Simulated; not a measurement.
# CsSb: the cost of one run

Computed with an electronic-structure code (DFT PBE, scalar-relativistic, plane waves, PAW, unless a step's input says otherwise).

### 1 Starting point

It takes space group I4_1/amd (No. 141, tetragonal). The conventional cell has a = 6.242 Å, b = 6.242 Å, c = 12.483 Å, α = 90.00°, β = 90.00°, γ = 90.00°. Cs (site symmetry -4m2) has 8 Sb at 4.41 Å and 4 Cs at 4.41 Å as nearest neighbours. Sb (site symmetry -4m2) is surrounded by 8 Cs at 4.41 Å and 4 Sb at 4.41 Å.

As a file:

```cif
data_structure
_symmetry_space_group_name_H-M 'I4_1/amd:1'
_symmetry_Int_Tables_number 141
_cell_length_a 6.2417
_cell_length_b 6.2417
_cell_length_c 12.4834
_cell_angle_alpha 90.000
_cell_angle_beta 90.000
_cell_angle_gamma 90.000
_cell_volume 486.34
loop_
_atom_site_label
_atom_site_type_symbol
_atom_site_symmetry_multiplicity
_atom_site_Wyckoff_symbol
_atom_site_fract_x
_atom_site_fract_y
_atom_site_fract_z
_atom_site_occupancy
Cs1 Cs 4 a 0.00000 0.50000 0.25000 1
Sb1 Sb 4 b 0.50000 0.00000 0.25000 1
```

The cell is invented: ordered superstructure of fcc (I4_1/amd, No. 141). Lengths come from tabulated atomic sizes and are only a guess.

### 2 A first look at the guess

Contents of input.yaml:

```yaml
crystal:
  lattice:
    - [-3.12084347, 3.12084347, 6.24168694]
    - [3.12084347, -3.12084347, 6.24168694]
    - [3.12084347, 3.12084347, -6.24168694]
  atoms:
    - { symbol: Cs, position: [0.75, 0.25, 0.5] }
    - { symbol: Cs, position: [0.0, 0.0, 0.0] }
    - { symbol: Sb, position: [0.25, 0.75, 0.5] }
    - { symbol: Sb, position: [0.5, 0.5, 0.0] }
basis:
  ecutwfc: 420
kpoints:
  mp_grid: { grid: [4, 4, 4] }
hamiltonian:
  xc: pbe
scf:
  occupations: { method: gaussian, width: 0.1 }
  lower_state_search: "off"
output:
  forces: true
  stress: true
  eigenvalues: true
```

Run with:

```console
$ dft run input.yaml --threads 1 --pin off --max-ram 2048MiB --backend cpu --events-out ev --progress --plain --runs-dir out
```

Q: Estimate wall time and peak memory on 1 thread of Arm Neoverse V1, shared host.

About 6.7 s, with a peak of 0.49 GiB.
